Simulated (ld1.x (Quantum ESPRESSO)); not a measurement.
# Zinc: generating and testing a PAW potential, part 2 of 2

Aim: build the potential from the settings below, then test how well it stands in for the atom: other configurations, scattering, ghost states and the plane-wave cutoff that it needs.

ld1.x (Quantum ESPRESSO) 7.5; PBE, scalar-relativistic. Earlier steps stand in the parts before.

**3. Configuration tests**

Contents of Zn.test.in:

```
 &input
   title='Zn', zed=30., rel=1, dft='PBE', iswitch=2,
   config='[Ar] 3d10 4s2 4p0'
 /
 &test
   file_pseudo='Zn.UPF', nconf=8,
   configts(1)='3d10 4s2 4p0',
   configts(2)='3d10 4s1 4p0',
   configts(3)='3d10 4s0 4p0',
   configts(4)='3d9 4s0 4p0',
   configts(5)='3d9 4s2 4p1',
   configts(6)='3d10 4s1 4p1',
   configts(7)='3d10 4s0 4p1',
   configts(8)='3d10 4s1.5 4p0'
 /
```

The run is started by

```
ld1.x < Zn.test.in > Zn.test.out
```

Zn.test.out, the pseudopotential blocks:

```text
     ---------------------- Testing the pseudopotential ----------------------

     Zn
     scalar relativistic calculation

     atomic number is 30.00   valence charge is 12.00
     dft =SLA  PW   PBX  PBC   lsd =0 sic =0 latt =0  beta=0.20 tr2=1.0E-14
     mesh =1201 r(mesh) =  99.36527 xmin = -7.00 dx = 0.01250

     n l     nl             e AE (Ry)        e PS (Ry)    De AE-PS (Ry)
     3 2     3D   1(10.00)       -0.74529       -0.74530        0.00002
     1 0     4S   1( 2.00)       -0.43941       -0.43941        0.00000
     2 1     4P   1( 0.00)       -0.08200       -0.08200        0.00000

     eps = 5.9E-15  iter =  4

     Etot =   -3592.040867 Ry,   -1796.020433 Ha,  -48872.205716 eV
     Etotps =  -243.755230 Ry,    -121.877615 Ha,   -3316.458860 eV

     Ekin =     226.464296 Ry,     113.232148 Ha,    3081.203715 eV
     Encl =    -450.136364 Ry,    -225.068182 Ha,   -6124.417237 eV
     Ehrt =     122.942990 Ry,      61.471495 Ha,    1672.724593 eV
     Ecxc =    -143.026152 Ry,     -71.513076 Ha,   -1945.969930 eV
     (Ecc =     -16.640548 Ry,      -8.320274 Ha,    -226.406192 eV)

     ---------------------- End of pseudopotential test ----------------------

     ---------------------- Testing the pseudopotential ----------------------

     Zn
     scalar relativistic calculation

     atomic number is 30.00   valence charge is 12.00
     dft =SLA  PW   PBX  PBC   lsd =0 sic =0 latt =0  beta=0.20 tr2=1.0E-14
     mesh =1201 r(mesh) =  99.36527 xmin = -7.00 dx = 0.01250

     n l     nl             e AE (Ry)        e PS (Ry)    De AE-PS (Ry)
     3 2     3D   1(10.00)       -1.45234       -1.45148       -0.00085
     1 0     4S   1( 1.00)       -1.02881       -1.02887        0.00007
     2 1     4P   1( 0.00)       -0.57164       -0.57129       -0.00036

     eps = 6.8E-16  iter =  9

     Etot =   -3591.314101 Ry,   -1795.657050 Ha,  -48862.317563 eV
     Etotps =  -243.028349 Ry,    -121.514174 Ha,   -3306.569137 eV
     dEtot_ae =       0.726766 Ry
     dEtot_ps =       0.726881 Ry,   Delta E=      -0.000115 Ry

     Ekin =     225.960229 Ry,     112.980114 Ha,    3074.345533 eV
     Encl =    -441.240406 Ry,    -220.620203 Ha,   -6003.381556 eV
     Ehrt =     114.866476 Ry,      57.433238 Ha,    1562.838023 eV
     Ecxc =    -142.614648 Ry,     -71.307324 Ha,   -1940.371136 eV
     (Ecc =     -16.640548 Ry,      -8.320274 Ha,    -226.406192 eV)

     ---------------------- End of pseudopotential test ----------------------

     ---------------------- Testing the pseudopotential ----------------------

     Zn
     scalar relativistic calculation

     atomic number is 30.00   valence charge is 12.00
     dft =SLA  PW   PBX  PBC   lsd =0 sic =0 latt =0  beta=0.20 tr2=1.0E-14
     mesh =1201 r(mesh) =  99.36527 xmin = -7.00 dx = 0.01250

     n l     nl             e AE (Ry)        e PS (Ry)    De AE-PS (Ry)
     3 2     3D   1(10.00)       -2.26787       -2.26671       -0.00116
     1 0     4S   1( 0.00)       -1.69262       -1.69222       -0.00039
     2 1     4P   1( 0.00)       -1.15083       -1.14917       -0.00166

     eps = 4.7E-15  iter =  7

     Etot =   -3589.958585 Ry,   -1794.979293 Ha,  -48843.874834 eV
     Etotps =  -241.672777 Ry,    -120.836389 Ha,   -3288.125642 eV
     dEtot_ae =       2.082281 Ry
     dEtot_ps =       2.082453 Ry,   Delta E=      -0.000172 Ry

     Ekin =     224.714635 Ry,     112.357318 Ha,    3057.398369 eV
     Encl =    -430.474408 Ry,    -215.237204 Ha,   -5856.902686 eV
     Ehrt =     106.255364 Ry,      53.127682 Ha,    1445.677880 eV
     Ecxc =    -142.168369 Ry,     -71.084185 Ha,   -1934.299206 eV
     (Ecc =     -16.640548 Ry,      -8.320274 Ha,    -226.406192 eV)

     ---------------------- End of pseudopotential test ----------------------

     ---------------------- Testing the pseudopotential ----------------------

     Zn
     scalar relativistic calculation

     atomic number is 30.00   valence charge is 12.00
     dft =SLA  PW   PBX  PBC   lsd =0 sic =0 latt =0  beta=0.20 tr2=1.0E-14
     mesh =1201 r(mesh) =  99.36527 xmin = -7.00 dx = 0.01250

     n l     nl             e AE (Ry)        e PS (Ry)    De AE-PS (Ry)
     3 2     3D   1( 9.00)       -3.72772       -3.75809        0.03037  !
     1 0     4S   1( 0.00)       -2.61361       -2.61717        0.00356
     2 1     4P   1( 0.00)       -1.95828       -1.96330        0.00502  !

     eps = 6.0E-16  iter =  9

     Etot =   -3586.979404 Ry,   -1793.489702 Ha,  -48803.341013 eV
     Etotps =  -238.681349 Ry,    -119.340674 Ha,   -3247.425186 eV
     dEtot_ae =       5.061462 Ry
     dEtot_ps =       5.073881 Ry,   Delta E=      -0.012419 Ry

     Ekin =     218.886600 Ry,     109.443300 Ha,    2978.103908 eV
     Encl =    -408.732190 Ry,    -204.366095 Ha,   -5561.084750 eV
     Ehrt =      91.829483 Ry,      45.914742 Ha,    1249.403772 eV
     Ecxc =    -140.665242 Ry,     -70.332621 Ha,   -1913.848116 eV
     (Ecc =     -16.640548 Ry,      -8.320274 Ha,    -226.406192 eV)

     ---------------------- End of pseudopotential test ----------------------

     ---------------------- Testing the pseudopotential ----------------------

     Zn
     scalar relativistic calculation

     atomic number is 30.00   valence charge is 12.00
     dft =SLA  PW   PBX  PBC   lsd =0 sic =0 latt =0  beta=0.20 tr2=1.0E-14
     mesh =1201 r(mesh) =  99.36527 xmin = -7.00 dx = 0.01250

     n l     nl             e AE (Ry)        e PS (Ry)    De AE-PS (Ry)
     3 2     3D   1( 9.00)       -1.33743       -1.35369        0.01627  !
     1 0     4S   1( 2.00)       -0.63629       -0.63536       -0.00093
     2 1     4P   1( 1.00)       -0.19071       -0.19199        0.00128

     eps = 1.9E-15  iter = 20

     Etot =   -3591.140966 Ry,   -1795.570483 Ha,  -48859.961944 eV
     Etotps =  -242.848555 Ry,    -121.424277 Ha,   -3304.122913 eV
     dEtot_ae =       0.899901 Ry
     dEtot_ps =       0.906675 Ry,   Delta E=      -0.006775 Ry

     Ekin =     223.641282 Ry,     111.820641 Ha,    3042.794653 eV
     Encl =    -440.920782 Ry,    -220.460391 Ha,   -5999.032857 eV
     Ehrt =     116.591297 Ry,      58.295648 Ha,    1586.305404 eV
     Ecxc =    -142.160351 Ry,     -71.080176 Ha,   -1934.190113 eV
     (Ecc =     -16.640548 Ry,      -8.320274 Ha,    -226.406192 eV)

     ---------------------- End of pseudopotential test ----------------------

     ---------------------- Testing the pseudopotential ----------------------

     Zn
     scalar relativistic calculation

     atomic number is 30.00   valence charge is 12.00
     dft =SLA  PW   PBX  PBC   lsd =0 sic =0 latt =0  beta=0.20 tr2=1.0E-14
     mesh =1201 r(mesh) =  99.36527 xmin = -7.00 dx = 0.01250

     n l     nl             e AE (Ry)        e PS (Ry)    De AE-PS (Ry)
     3 2     3D   1(10.00)       -0.90727       -0.90590       -0.00136
     1 0     4S   1( 1.00)       -0.54398       -0.54418        0.00020
     2 1     4P   1( 1.00)       -0.15440       -0.15445        0.00006

     eps = 5.6E-15  iter = 14

     Etot =   -3591.667036 Ry,   -1795.833518 Ha,  -48867.119490 eV
     Etotps =  -243.381266 Ry,    -121.690633 Ha,   -3311.370822 eV
     dEtot_ae =       0.373831 Ry
     dEtot_ps =       0.373964 Ry,   Delta E=      -0.000133 Ry

     Ekin =     226.385407 Ry,     113.192703 Ha,    3080.130372 eV
     Encl =    -447.962479 Ry,    -223.981239 Ha,   -6094.840017 eV
     Ehrt =     121.094917 Ry,      60.547458 Ha,    1647.580276 eV
     Ecxc =    -142.899111 Ry,     -71.449556 Ha,   -1944.241453 eV
     (Ecc =     -16.640548 Ry,      -8.320274 Ha,    -226.406192 eV)

     ---------------------- End of pseudopotential test ----------------------

     ---------------------- Testing the pseudopotential ----------------------

     Zn
     scalar relativistic calculation

     atomic number is 30.00   valence charge is 12.00
     dft =SLA  PW   PBX  PBC   lsd =0 sic =0 latt =0  beta=0.20 tr2=1.0E-14
     mesh =1201 r(mesh) =  99.36527 xmin = -7.00 dx = 0.01250

     n l     nl             e AE (Ry)        e PS (Ry)    De AE-PS (Ry)
     3 2     3D   1(10.00)       -1.58374       -1.58130       -0.00243
     1 0     4S   1( 0.00)       -1.11084       -1.11125        0.00040
     2 1     4P   1( 1.00)       -0.63824       -0.63844        0.00020

     eps = 2.4E-15  iter =  9

     Etot =   -3590.849298 Ry,   -1795.424649 Ha,  -48855.993599 eV
     Etotps =  -242.563144 Ry,    -121.281572 Ha,   -3300.239695 eV
     dEtot_ae =       1.191569 Ry
     dEtot_ps =       1.192087 Ry,   Delta E=      -0.000518 Ry

     Ekin =     225.820770 Ry,     112.910385 Ha,    3072.448104 eV
     Encl =    -439.332353 Ry,    -219.666176 Ha,   -5977.421169 eV
     Ehrt =     113.455439 Ry,      56.727719 Ha,    1543.639882 eV
     Ecxc =    -142.507000 Ry,     -71.253500 Ha,   -1938.906512 eV
     (Ecc =     -16.640548 Ry,      -8.320274 Ha,    -226.406192 eV)

     ---------------------- End of pseudopotential test ----------------------

     ---------------------- Testing the pseudopotential ----------------------

     Zn
     scalar relativistic calculation

     atomic number is 30.00   valence charge is 12.00
     dft =SLA  PW   PBX  PBC   lsd =0 sic =0 latt =0  beta=0.20 tr2=1.0E-14
     mesh =1201 r(mesh) =  99.36527 xmin = -7.00 dx = 0.01250

     n l     nl             e AE (Ry)        e PS (Ry)    De AE-PS (Ry)
     3 2     3D   1(10.00)       -1.08333       -1.08291       -0.00043
     1 0     4S   1( 1.50)       -0.72323       -0.72328        0.00005
     2 1     4P   1( 0.00)       -0.31180       -0.31167       -0.00013

     eps = 1.8E-15  iter =  9

     Etot =   -3591.751244 Ry,   -1795.875622 Ha,  -48868.265197 eV
     Etotps =  -243.465566 Ry,    -121.732783 Ha,   -3312.517783 eV
     dEtot_ae =       0.289623 Ry
     dEtot_ps =       0.289664 Ry,   Delta E=      -0.000041 Ry

     Ekin =     226.289194 Ry,     113.144597 Ha,    3078.821332 eV
     Encl =    -445.931527 Ry,    -222.965763 Ha,   -6067.207507 eV
     Ehrt =     119.003689 Ry,      59.501845 Ha,    1619.127679 eV
     Ecxc =    -142.826923 Ry,     -71.413462 Ha,   -1943.259287 eV
     (Ecc =     -16.640548 Ry,      -8.320274 Ha,    -226.406192 eV)

     ---------------------- End of pseudopotential test ----------------------
```

Energies count from the reference configuration 3d10 4s2 4p0; the error is all-electron less pseudo.

| valence configuration | charge | ΔE all-electron (eV) | error AE − PS (meV) |
| --- | --- | --- | --- |
| 3d10 4s1 4p0 | +1 | 9.888 | -1.6 |
| 3d10 4s0 4p0 | +2 | 28.331 | -2.3 |
| 3d9 4s0 4p0 | +3 | 68.865 | -169 |
| 3d9 4s2 4p1 | 0 | 12.244 | -92 |
| 3d10 4s1 4p1 | 0 | 5.086 | -1.8 |
| 3d10 4s0 4p1 | +1 | 16.212 | -7.0 |
| 3d10 4s1.5 4p0 | +0.5 | 3.941 | -0.6 |

**4. Logarithmic derivatives**

Taken from the files of the generation run. The phase is arctan(r·u′/u) with u = r·R, unwrapped, with energies in Ry. A pole is an energy at which the radial function vanishes at the test radius. The pseudo phase is shifted by a multiple of π to meet the all-electron one at the reference energy. Levels narrower than the energy grid can be missing from the poles. The last column is the largest difference on the grid between −1 and +1 Ry.

```tsv
channel	radius (bohr)	reference (Ry)	poles AE	poles PS	window around the reference with phases within 0.05 rad (Ry)	largest difference near zero (rad)
s	3.06	-0.44	0.26	-2.31, 0.26	above -2.3	0.000
p	3.06	-0.08	1.12	1.11	the whole range	0.002
d	3.06	-0.75	-0.72, 2.70	-0.72, 2.70	the whole range	0.000
```

Phases (rad) along the scan:

| E (Ry) | p AE | p PS | d AE | d PS |
| --- | --- | --- | --- | --- |
| -3.00 | 1.371 | 1.371 | 1.389 | 1.389 |
| -2.52 | 1.351 | 1.350 | 1.373 | 1.373 |
| -2.04 | 1.321 | 1.321 | 1.353 | 1.353 |
| -1.56 | 1.277 | 1.276 | 1.324 | 1.324 |
| -1.08 | 1.197 | 1.197 | 1.266 | 1.266 |
| -0.60 | 1.008 | 1.008 | -1.801 | -1.801 |
| -0.12 | 0.173 | 0.173 | -1.948 | -1.948 |
| 0.36 | -1.186 | -1.187 | -2.148 | -2.148 |
| 0.84 | -1.491 | -1.492 | -2.806 | -2.806 |
| 1.32 | -1.614 | -1.616 | -4.071 | -4.071 |
| 1.80 | -1.704 | -1.707 | -4.485 | -4.485 |
| 2.28 | -1.810 | -1.813 | -4.636 | -4.635 |
| 2.76 | -2.007 | -2.012 | -4.721 | -4.721 |
| 3.24 | -2.689 | -2.694 | -4.790 | -4.790 |
| 3.72 | -4.031 | -4.031 | -4.865 | -4.865 |
| 4.20 | -4.417 | -4.421 | -4.983 | -4.982 |
| 4.68 | -4.549 | -4.557 | -5.291 | -5.289 |

**5. Plane-wave convergence, by spherical Bessel functions**

A separate test, outside the generator: the pseudo-atom's Hamiltonian at the reference potential is diagonalised in spherical Bessel functions j_l(qr) that vanish at 20 bohr, with q² up to the cutoff.

All-electron valence levels (Ry): 4s -0.4394, 4p -0.0820, 3d -0.7453. The lowest levels of each channel (Ry) by cutoff; the last column sums, over occupied levels, occupation times the distance from the level at 400 Ry. A positive value at high cutoff is not a bound level.

| cutoff (Ry) | s #1 | s #2 | p #1 | d #1 | f #1 | Σ f·Δε (mRy) |
| --- | --- | --- | --- | --- | --- | --- |
| 8 | -0.4381 | 0.0049 | -0.0819 | 0.0654 | 0.1145 | 8110.2 |
| 15 | -0.4394 | 0.0048 | -0.0820 | 0.0651 | 0.1145 | 8104.4 |
| 30 | -1.2077 | -0.4394 | -0.0820 | -0.0112 | 0.1145 | 7341.1 |
| 45 | -2.0775 | -0.4394 | -0.0820 | -0.5506 | 0.1145 | 1947.1 |
| 70 | -2.1876 | -0.4394 | -0.0820 | -0.7403 | 0.1145 | 50.3 |
| 100 | -2.1889 | -0.4394 | -0.0820 | -0.7442 | 0.1145 | 10.9 |
| 110 | -2.1896 | -0.4394 | -0.0820 | -0.7446 | 0.1145 | 7.5 |
| 160 | -2.1909 | -0.4394 | -0.0820 | -0.7452 | 0.1145 | 1.2 |
| 180 | -2.1909 | -0.4394 | -0.0820 | -0.7452 | 0.1145 | 0.8 |
| 230 | -2.1909 | -0.4394 | -0.0820 | -0.7453 | 0.1145 | 0.2 |
| 400 | -2.1910 | -0.4394 | -0.0820 | -0.7453 | 0.1145 | 0.0 |

The sum stays within 10 mRy from 110 Ry and within 1 mRy from 180 Ry. The sum leaves out empty levels, which can need more. Ghost test: ghost state, bound below the all-electron valence or empty levels of the same l: s at -29.8 eV.

**6. What came out**

The summary covers parts 1 to 2.

| quantity | value |
| --- | --- |
| cutoffs for 10 and 1 mRy, occupied levels | 110 Ry and 180 Ry |
| bound ghosts | s at -29.81 eV |
| largest test error (AE − PS) | -169 meV, for 3d9 4s0 4p0 |
| largest phase difference near zero energy, channels read | 0.002 rad |
| lowest eigenvalue of the overlap (Bessel basis) | 0.320 (s) |

In words: It has a bound ghost (s), a state that the atom doesn't have, and that rules the file out. The worst unpolarised test, 3d9 4s0 4p0, is off by 169 meV on 68.9 eV; by total energies transferability rates as fair for so large an energy. That test lies far up in energy; among those under 40 eV, nearer to bonding, the largest error is 92 meV. By its cutoff, 110 Ry for the looser tolerance, it is hard. The slowest occupied level is 3d: taken alone it needs 110 Ry to come within 1 mRy, against 10 Ry for 4s. Near zero energy the phases of the channels with partial waves agree within 0.002 rad. The pseudo curves have a pole with no partner nearby in the atom's: s at -2.31 Ry. These are tests on the free atom; a crystal test is still owed.

Timing: the run behind this took 1.9 s of wall time on one thread (processor not recorded).
